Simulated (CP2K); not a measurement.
# BPH2OF2 (SMILES FB(F)OP): a chain of runs, part 2 of 2

CP2K 2026.2. Earlier steps stand in the parts before.

### 3 Vibrational wavenumbers at GFN2-xTB (run 2)

mol.inp reads:

```
&GLOBAL
  PROJECT_NAME mol
  RUN_TYPE VIBRATIONAL_ANALYSIS
  PRINT_LEVEL LOW
&END GLOBAL

&FORCE_EVAL
  METHOD QUICKSTEP
  &DFT
    # Quickstep
    &QS
      METHOD XTB
      EPS_DEFAULT 1.0E-10
      &XTB
        GFN_TYPE TBLITE
        &TBLITE
          METHOD GFN2
        &END TBLITE
        CHECK_ATOMIC_CHARGES F
      &END XTB
    &END QS
    # cluster boundary conditions
    &POISSON
      PERIODIC NONE
      POISSON_SOLVER ANALYTIC
    &END POISSON
    &SCF
      SCF_GUESS ATOMIC
      EPS_SCF 1.0E-08
      MAX_SCF 150
      ADDED_MOS 8
      &DIAGONALIZATION
        ALGORITHM STANDARD
      &END DIAGONALIZATION
      &MIXING
        METHOD DIRECT_P_MIXING
        ALPHA 0.4
      &END MIXING
      &SMEAR ON
        METHOD FERMI_DIRAC
        ELECTRONIC_TEMPERATURE [K] 300
      &END SMEAR
    &END SCF
    &PRINT
      &MOMENTS
        PERIODIC F
        REFERENCE COM
        MAX_MOMENT 1
      &END MOMENTS
      &MULLIKEN OFF
      &END MULLIKEN
      &HIRSHFELD OFF
      &END HIRSHFELD
    &END PRINT
  &END DFT
  &SUBSYS
    &CELL
      ABC 18.4 19.8 18.5
      PERIODIC NONE
    &END CELL
    &COORD
      F     10.258580     7.903980    10.250109
      B      9.313744     8.745701     9.891199
      F      8.180012     8.671795    10.572374
      O      9.526117     9.615262     8.931592
      P      8.624884    10.740174     8.073180
      H      7.905176    11.261954     9.164355
      H      9.620199    11.719814     8.200434
    &END COORD
    &TOPOLOGY
      &CENTER_COORDINATES
      &END CENTER_COORDINATES
    &END TOPOLOGY
  &END SUBSYS
&END FORCE_EVAL

# normal modes by finite differences
&VIBRATIONAL_ANALYSIS
  DX 0.02
  INTENSITIES T
  NPROC_REP 1
  &PRINT
    &PROGRAM_RUN_INFO ON
    &END PROGRAM_RUN_INFO
  &END PRINT
&END VIBRATIONAL_ANALYSIS
```

On the command line:

```console
OMP_NUM_THREADS=1 cp2k.psmp mol.inp > mol.out
```

Log (excerpt; [...] marks lines left out):

```text
CP2K| version string:                                       CP2K version 2026.2
[...]
 GLOBAL| Method name                                                        CP2K
[...]
 GLOBAL| Run type                                           VIBRATIONAL_ANALYSIS
[...]
                             - Atoms:                                          7
[...]
                             - Spherical basis functions:                     27
[...]
  Dipole moment [Debye]
    X=   -0.00121339 Y=    0.00138236 Z=    0.00225257     Total=     0.00290814
 VIB|
[...]
 VIB|Frequency (cm^-1)  6.2565753915E+01    1.0137816131E+02    1.2869304352E+02
 VIB|IR int (KM/Mole)   4.5179944255E+00    1.3275887488E+00    2.0384499975E+00
[...]
 VIB|Frequency (cm^-1)  9.6011022424E+02    1.1240797140E+03    1.2869892097E+03
 VIB|IR int (KM/Mole)   1.7274491027E+01    3.0489396378E+00    2.5516136787E+02
[...]
 VIB|Frequency (cm^-1)  1.4296990684E+03    2.2118551427E+03    2.2752485856E+03
 VIB|IR int (KM/Mole)   8.8898062238E+02    1.0583262836E+02    1.0687455073E+02
[...]
```

Wall time 2 s (1 thread of Arm Neoverse N1, shared host); peak memory 0.14 GiB.

### 4 Summary of results

The summary covers parts 1 to 2.

| quantity | value |
| --- | --- |
| run 1, GFN2-xTB: total energy at the end | -18.47299 Eh |
| run 1, GFN2-xTB: dipole moment (from atomic charges alone) | 3.68 D |
| run 2, GFN2-xTB: lowest harmonic wavenumber | 63 cm⁻¹ |
| run 2, GFN2-xTB: highest harmonic wavenumber | 2275 cm⁻¹ |
| run 2, GFN2-xTB: zero-point energy | 79.9 kJ/mol |

The dipole (run 1, GFN2-xTB) comes from point charges on the atoms alone, without atomic dipoles, so it is partial. The optimisation (run 1, GFN2-xTB) took 46 steps and changed the energy by -0.186 eV. All 15 modes (run 2, GFN2-xTB) are real, so the shape is a minimum at this level.
